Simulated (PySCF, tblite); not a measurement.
# C5H10BrNSi: geometry, infrared bands and NMR shifts

Aim: predict the infrared bands and NMR shifts of C5H10BrNSi (`CC1(/C=N\[SiH2]Br)CC1`).

Computed with tblite 0.8.0 and PySCF 2.14.0, with density-fitted response routines of our own, on a single molecule in the gas phase. Atoms are numbered from 0 throughout.

## Step 1: Starting geometry

18 atoms, charge 0, multiplicity 1; geometry from: force field or distance geometry start.

Bonds of the start (Å): C0–C1 1.51, C1–C2 1.48, C2–N3 1.25, N3–Si4 1.75, Si4–Br5 2.24, C1–C6 1.49, C6–C7 1.49, C7–C1 1.51, C0–H8 1.11, C0–H9 1.14, C0–H10 1.08, C2–H11 1.09, Si4–H12 1.49, Si4–H13 1.45, C6–H14 1.11, C6–H15 1.12, C7–H16 1.12, C7–H17 1.11.

## Step 2: Relaxing the molecule with GFN2-xTB

The job: settings as JSON, then the geometry in Å.

```
{"job": {"kind": "relax", "xc": "GFN2-xTB", "basis": "xTB"}, "charge": 0, "multiplicity": 1}
C     -0.756700     1.519300     0.348200
C     -0.550100     0.097400    -0.103300
C      0.132200    -0.111600    -1.400400
N      1.377200    -0.168500    -1.544600
Si     2.505200    -0.048200    -0.212100
Br     2.871100    -1.952800     0.901000
C     -0.701100    -1.035200     0.858600
C     -1.847600    -0.670400    -0.013000
H     -0.918300     2.103600    -0.580800
H     -1.693400     1.582400     0.993600
H      0.038500     1.940000     0.954100
H     -0.516400    -0.201400    -2.273100
H      3.816800     0.313800    -0.814600
H      2.251200     1.018100     0.742500
H     -0.887800    -0.841200     1.935300
H     -0.276300    -2.045500     0.641400
H     -2.122400    -1.325000    -0.875100
H     -2.730700    -0.168500     0.430500
```

On the command line:

```console
OMP_NUM_THREADS=1 python probes_run.py task.json out
```

The driver reads the jobs from task.json and runs them one after another.

Output:

```text
step      E/eV     max force
  0    -668.05916    1.670
  1    -668.24986    1.227
  2    -668.34160    0.667
  3    -668.38788    0.571
  4    -668.46006    0.588
  5    -668.49388    0.590
  6    -668.52703    0.480
  7    -668.54512    0.467
  8    -668.56180    0.356
  9    -668.58031    0.284
 10    -668.59205    0.249
 11    -668.60194    0.242
 12    -668.61127    0.298
 13    -668.62162    0.277
 14    -668.63026    0.185
 15    -668.63569    0.175
 16    -668.63909    0.129
 17    -668.64180    0.124
 18    -668.64415    0.112
 19    -668.64623    0.092
 20    -668.64803    0.086
 21    -668.64960    0.083
 22    -668.65085    0.075
 23    -668.65180    0.081
 24    -668.65268    0.080
 25    -668.65381    0.113
 26    -668.65536    0.112
 27    -668.65720    0.094
 28    -668.65899    0.102
 29    -668.66075    0.108
 30    -668.66275    0.103
 31    -668.66512    0.134
 32    -668.66728    0.117
 33    -668.66857    0.075
 34    -668.66930    0.075
 35    -668.67001    0.072
 36    -668.67086    0.094
 37    -668.67178    0.094
 38    -668.67260    0.065
 39    -668.67326    0.068
 40    -668.67386    0.071
 41    -668.67448    0.075
 42    -668.67512    0.056
 43    -668.67576    0.049
 44    -668.67637    0.057
 45    -668.67696    0.069
 46    -668.67755    0.063
 47    -668.67814    0.063
 48    -668.67875    0.067
 49    -668.67936    0.070
 50    -668.67999    0.068
 51    -668.68067    0.061
 52    -668.68147    0.059
 53    -668.68249    0.084
 54    -668.68366    0.112
 55    -668.68478    0.103
 56    -668.68562    0.067
 57    -668.68614    0.092
 58    -668.68675    0.068
 59    -668.68740    0.056
 60    -668.68794    0.058
 61    -668.68845    0.057
 62    -668.68896    0.053
 63    -668.68946    0.051
 64    -668.68989    0.049
 65    -668.69027    0.045
 66    -668.69066    0.050
 67    -668.69119    0.070
 68    -668.69150    0.088
 69    -668.69253    0.083
 70    -668.69320    0.062
 71    -668.69408    0.049
 72    -668.69436    0.055
 73    -668.69535    0.065
 74    -668.69596    0.055
 75    -668.69649    0.069
 76    -668.69693    0.050
 77    -668.69729    0.037
 78    -668.69767    0.038
 79    -668.69784    0.033
 80    -668.69816    0.037
 81    -668.69833    0.029
 82    -668.69850    0.029
 83    -668.69867    0.027
 84    -668.69890    0.045
 85    -668.69914    0.050
 86    -668.69935    0.035
 87    -668.69951    0.027
 88    -668.69964    0.029
 89    -668.69979    0.032
 90    -668.69998    0.038
 91    -668.70019    0.037
 92    -668.70037    0.029
 93    -668.70049    0.020
 94    -668.70057    0.020
 95    -668.70065    0.023
 96    -668.70074    0.026
 97    -668.70085    0.026
 98    -668.70095    0.025
 99    -668.70106    0.024
100    -668.70118    0.028
101    -668.70129    0.024
102    -668.70141    0.027
103    -668.70156    0.033
104    -668.70180    0.043
105    -668.70222    0.058
106    -668.70292    0.086
107    -668.70350    0.088
108    -668.70468    0.035
109    -668.70510    0.048
110    -668.70533    0.036
111    -668.70549    0.036
112    -668.70579    0.034
113    -668.70606    0.053
114    -668.70623    0.044
115    -668.70640    0.058
116    -668.70654    0.023
117    -668.70662    0.021
118    -668.70671    0.019
119    -668.70681    0.026
120    -668.70692    0.032
121    -668.70703    0.031
122    -668.70713    0.022
123    -668.70723    0.019
124    -668.70729    0.014
125    -668.70733    0.012
126    -668.70735    0.011
127    -668.70737    0.009
```

The steps of the relaxation: (not every step is listed)

| step | energy from step 0 (eV) | largest force (eV/Å) |
| --- | --- | --- |
| 0 | 0.0000 | 1.6703 |
| 1 | -0.1907 | 1.2274 |
| 2 | -0.2824 | 0.6669 |
| 3 | -0.3287 | 0.5714 |
| 4 | -0.4009 | 0.5883 |
| 5 | -0.4347 | 0.5902 |
| 6 | -0.4679 | 0.4796 |
| 7 | -0.4860 | 0.4666 |
| 8 | -0.5026 | 0.3557 |
| 19 | -0.5871 | 0.0922 |
| 30 | -0.6036 | 0.1026 |
| 41 | -0.6153 | 0.0751 |
| 52 | -0.6223 | 0.0591 |
| 63 | -0.6303 | 0.0508 |
| 74 | -0.6368 | 0.0550 |
| 85 | -0.6400 | 0.0499 |
| 96 | -0.6416 | 0.0261 |
| 107 | -0.6443 | 0.0875 |
| 118 | -0.6476 | 0.0186 |
| 122 | -0.6480 | 0.0221 |
| 123 | -0.6481 | 0.0188 |
| 124 | -0.6481 | 0.0141 |
| 125 | -0.6482 | 0.0121 |
| 126 | -0.6482 | 0.0110 |
| 127 | -0.6482 | 0.0092 |

Close pairs (by a distance rule), those that changed most:

| bond | before (Å) | after (Å) | change (Å) |
| --- | --- | --- | --- |
| C0–H9 | 1.139 | 1.087 | -0.052 |
| N3–Si4 | 1.750 | 1.704 | -0.046 |
| Si4–H12 | 1.488 | 1.451 | -0.037 |
| C6–H15 | 1.117 | 1.080 | -0.037 |
| C7–H16 | 1.117 | 1.080 | -0.037 |
| C6–H14 | 1.110 | 1.080 | -0.030 |
| C7–H17 | 1.108 | 1.080 | -0.029 |
| C0–H8 | 1.109 | 1.090 | -0.020 |

The next job starts from the end point, and lists it.

## Step 3: Vibrational analysis with GFN2-xTB

The job: settings as JSON, then the geometry in Å.

```
{"job": {"kind": "ir", "xc": "GFN2-xTB", "basis": "xTB"}, "charge": 0, "multiplicity": 1}
C     -0.647005     1.513935     0.235029
C     -0.769375     0.055954    -0.154132
C      0.165776    -0.382672    -1.221785
N      1.415949    -0.331858    -1.194750
Si     2.637384     0.078745    -0.080411
Br     3.863525    -1.771127    -0.050038
C     -1.071110    -0.965271     0.916015
C     -2.116002    -0.600613    -0.094659
H     -0.958123     2.150160    -0.593246
H     -1.280338     1.728485     1.092409
H      0.379436     1.769206     0.490284
H     -0.290741    -0.805220    -2.120938
H      3.417219     1.122735    -0.717865
H      2.355102     0.328075     1.329067
H     -1.187339    -0.612862     1.930167
H     -0.600650    -1.934866     0.845108
H     -2.364686    -1.327633    -0.853831
H     -2.957783    -0.008856     0.231919
```

Output:

```text
mode    cm-1     km/mol
  1     -24.3      0.57
  2      23.3      4.36
  3      90.5      2.76
  4     122.1      2.98
  5     125.7      0.20
  6     233.7      8.01
  7     262.2      1.30
  8     315.8      2.01
  9     344.3      3.82
 10     355.6      2.72
 11     431.7     19.20
 12     496.9     94.73
 13     575.4     57.34
 14     628.1     33.48
 15     739.8    195.09
 16     765.7    139.91
 17     781.9    294.02
 18     799.4      9.78
 19     824.7    177.44
 20     849.2     16.30
 21     909.9      1.12
 22     940.0     13.05
 23     958.1      4.81
 24     984.6     35.56
 25    1058.5      2.75
 26    1071.4      0.54
 27    1099.1     13.16
 28    1107.4      6.39
 29    1145.7      0.27
 30    1280.5      5.32
 31    1324.4      6.70
 32    1376.5      2.87
 33    1411.1      6.18
 34    1436.4      0.29
 35    1484.7      1.27
 36    1487.1      1.91
 37    1496.8      1.35
 38    1765.7    335.82
 39    2283.9    248.23
 40    2371.5    207.90
 41    2907.4     52.74
 42    3011.3     25.98
 43    3031.7     35.36
 44    3038.9     16.42
 45    3083.8      8.05
 46    3086.6     26.75
 47    3090.4      9.80
 48    3106.3     45.66
```

Which atoms move in the most intense modes:

| cm⁻¹ | km/mol | atoms |
| --- | --- | --- |
| 497 | 94.7 | H12 33 %, H13 25 %, Si4 16 % |
| 740 | 195.1 | H13 42 %, H12 29 %, C2 13 % |
| 766 | 139.9 | C2 30 %, C0 16 %, H13 11 % |
| 782 | 294.0 | H13 57 %, H12 37 % |
| 825 | 177.4 | Si4 29 %, N3 21 % |
| 1766 | 335.8 | C2 50 %, N3 49 % |
| 2284 | 248.2 | H13 95 % |
| 2372 | 207.9 | H12 95 % |

## Step 4: NMR shieldings: PBE0/pcSseg-1

Same as in step 3 but for these lines:

```diff
@@ -1,2 +1,2 @@
-{"job": {"kind": "ir", "xc": "GFN2-xTB", "basis": "xTB"}, "charge": 0, "multiplicity": 1}
+{"job": {"kind": "nmr", "xc": "PBE0", "basis": "pcSseg-1"}, "charge": 0, "multiplicity": 1}
 C     -0.647005     1.513935     0.235029
```

Method: GIAO PBE0/pcSseg-1 NMR shielding, non-relativistic, gas phase.

Output:

```text
coarse grid: 69488 points
cycle   1  E = -3113.8568529253  dE = -1.347e-01  |g| = 8.200e-01  |ddm| = 3.931e+00
cycle   2  E = -3113.8045399456  dE =  5.231e-02  |g| = 7.705e-01  |ddm| = 1.151e+00
cycle   3  E = -3113.8996248663  dE = -9.508e-02  |g| = 3.376e-01  |ddm| = 9.281e-01
cycle   4  E = -3113.9222026865  dE = -2.258e-02  |g| = 7.384e-02  |ddm| = 3.075e-01
cycle   5  E = -3113.9234665323  dE = -1.264e-03  |g| = 1.688e-02  |ddm| = 9.088e-02
cycle   6  E = -3113.9235292783  dE = -6.275e-05  |g| = 2.996e-03  |ddm| = 1.810e-02
cycle   7  E = -3113.9235306960  dE = -1.418e-06  |g| = 1.061e-03  |ddm| = 3.621e-03
final grid: 145752 points
cycle   8  E = -3113.9234806691  dE =  1.462e-08  |g| = 1.310e-03  |ddm| = 3.456e-03
cycle   9  E = -3113.9234803559  dE =  3.131e-07  |g| = 1.757e-03  |ddm| = 2.826e-03
cycle  10  E = -3113.9234810542  dE = -6.983e-07  |g| = 2.508e-04  |ddm| = 1.736e-03
cycle  11  E = -3113.9234810676  dE = -1.335e-08  |g| = 2.977e-05  |ddm| = 2.272e-04
cycle  12  E = -3113.9234810678  dE = -2.069e-10  |g| = 9.081e-06  |ddm| = 4.119e-05
converged SCF energy = -3113.9234810678

GIAO shielding tensors (ppm)
atom      isotropic    diamagn.    paramagn.     s11        s22        s33       span
  0 C      161.972     244.844     -82.871    140.134    159.623    186.160     46.026
  1 C      163.020     255.442     -92.422    131.380    148.037    209.643     78.263
  2 C       -2.880     248.716    -251.596   -102.667    -14.431    108.457    211.124
  3 N     -110.975     329.333    -440.308   -411.503   -163.591    242.169    653.673
  4 Si     380.822     878.733    -497.911    336.765    384.488    421.213     84.448
  5 Br    2655.673    3125.041    -469.368   2313.598   2782.444   2870.976    557.377
  6 C      169.689     250.306     -80.616    138.112    176.845    194.110     55.998
  7 C      173.614     255.473     -81.859    143.236    174.952    202.654     59.417
  8 H       30.025      29.536       0.489     25.441     27.518     37.117     11.676
  9 H       31.332      30.838       0.494     26.782     29.046     38.167     11.385
 10 H       30.140      31.686      -1.546     24.775     29.998     35.646     10.871
 11 H       23.064      30.049      -6.985     19.121     22.211     27.860      8.739
 12 H       25.882      28.267      -2.386     21.665     24.459     31.521      9.855
 13 H       25.353      30.086      -4.733     20.588     25.211     30.261      9.673
 14 H       30.985      32.086      -1.101     26.616     27.535     38.802     12.186
 15 H       31.039      31.698      -0.659     26.420     27.684     39.011     12.591
 16 H       30.792      32.385      -1.594     25.256     27.575     39.543     14.287
 17 H       31.198      32.157      -0.960     25.372     28.288     39.934     14.562
```

Wall time 49 s (1 thread of Arm Neoverse V2, shared host); peak memory 0.93 GiB.

The references, computed at this level on geometries of the same kind, shield at (ppm): ¹H TMS 31.72, ¹³C TMS 186.9, ²⁹Si TMS 349.2, ¹⁵N NH3 267.7, ⁷⁹Br HBr 2622. Their shielding less the atom's gives the shift. The references are single molecules in the gas phase, so shifts against H2O, NH3, PH3, H3PO4 or CFCl3 are not on the usual liquid scales and can be off by tens of ppm. Atoms listed in one row are averaged.

| atoms | environment | σ (ppm) | δ (ppm) | δ scaled to CDCl3 |
| --- | --- | --- | --- | --- |
| C2 | C=N carbon | -2.9 | 189.8 | 183.3 |
| C0 | methyl carbon | 162.0 | 25.0 | 22.4 |
| C1 | three-membered-ring carbon | 163.0 | 23.9 | 21.4 |
| C6, C7 | three-membered-ring carbon | 171.7 | 15.3 | 13.0 |
| H11 | hydrogen on a C=N carbon | 23.06 | 8.65 | 8.26 |
| H12, H13 | hydrogen on a silicon bonded to Br, N | 25.62 | 6.10 | – |
| H8, H9, H10 | hydrogen on a methyl carbon | 30.50 | 1.22 | 1.25 |
| H15, H16 | hydrogen on a three-membered-ring carbon | 30.92 | 0.80 | 0.86 |
| H14, H17 | hydrogen on a three-membered-ring carbon | 31.09 | 0.63 | 0.70 |
| N3 | imine nitrogen | -111.0 | 378.7 | – |
| Si4 | silicon bonded to Br, N, 2 H | 380.8 | -31.7 | – |
| Br5 | bromine bonded to Si | 2656 | -34 | – |

The scaled column applies a straight-line fit of computed shieldings to shifts measured in CDCl3, with any fitted terms for Cl, Br or S neighbours (root-mean-square error 0.16 ppm for H, 1.9 ppm for C).

Charges from the same density, by scheme (e):

| atoms | Mulliken | IAO | Hirshfeld | ESP fit |
| --- | --- | --- | --- | --- |
| C0 | -0.10 | -0.40 | -0.11 | -0.74 |
| C1 | -0.57 | -0.03 | 0.00 | 0.22 |
| C2 | 0.29 | 0.09 | 0.08 | 0.51 |
| N3 | -0.55 | -0.55 | -0.24 | -0.56 |
| Si4 | 0.78 | 0.84 | 0.34 | 0.20 |
| Br5 | -0.38 | -0.28 | -0.14 | -0.15 |
| C6, C7 | -0.13 | -0.29 | -0.08 | -0.35 |

Mayer bond orders: C0–C1 1.03, C1–C2 0.98, C2–N3 1.89, N3–Si4 1.02, Si4–Br5 0.92, C1–C6 0.91, C6–C7 0.96, C7–C1 0.94.

Ring of atoms C1, C6, C7: NICS(0) -43.5, NICS(1) -8.6, NICS(1)zz -21.3 ppm (means of both faces).

In rings of three or four atoms NICS is ruled by the nearby σ bonds, so it says little on aromaticity.

## Step 5: Summary of results

| quantity | value |
| --- | --- |
| strongest single infrared mode (GFN2-xTB) | 1766 cm⁻¹, 336 km/mol |
| zero-point energy (GFN2-xTB) | 85.9 kcal/mol |
| ¹³C shifts against TMS (PBE0/pcSseg-1, means over atoms taken as alike) | 189.8, 25.0, 23.9, 15.3 ppm |
| ¹H shifts against TMS (PBE0/pcSseg-1, means over atoms taken as alike) | 8.65, 6.10, 1.22, 0.80, 0.63 ppm |
| ¹⁵N shifts against NH3 (PBE0/pcSseg-1) | 378.7 ppm |
| ²⁹Si shifts against TMS (PBE0/pcSseg-1) | -31.7 ppm |
| ⁷⁹Br shifts against HBr (PBE0/pcSseg-1) | -34 ppm |

The optimisation took 127 steps and gained 0.648 eV; among the close pairs (by a distance rule), C0–H9 changed most, from 1.139 to 1.087 Å. The lowest mode is imaginary (24i cm⁻¹), so the xTB geometry is not a minimum. The strongest single mode, at 1766 cm⁻¹, moves mainly C2 and N3. GFN2-xTB is a fitted tight-binding method: band positions and strengths are rough. Its intensities can rank the bands wrongly. At PBE0/pcSseg-1: The largest span, 654 ppm, is at N3, where the paramagnetic term is -440 ppm. Spin-orbit coupling is left out, which matters for shieldings and couplings at and beside the heavy atoms.
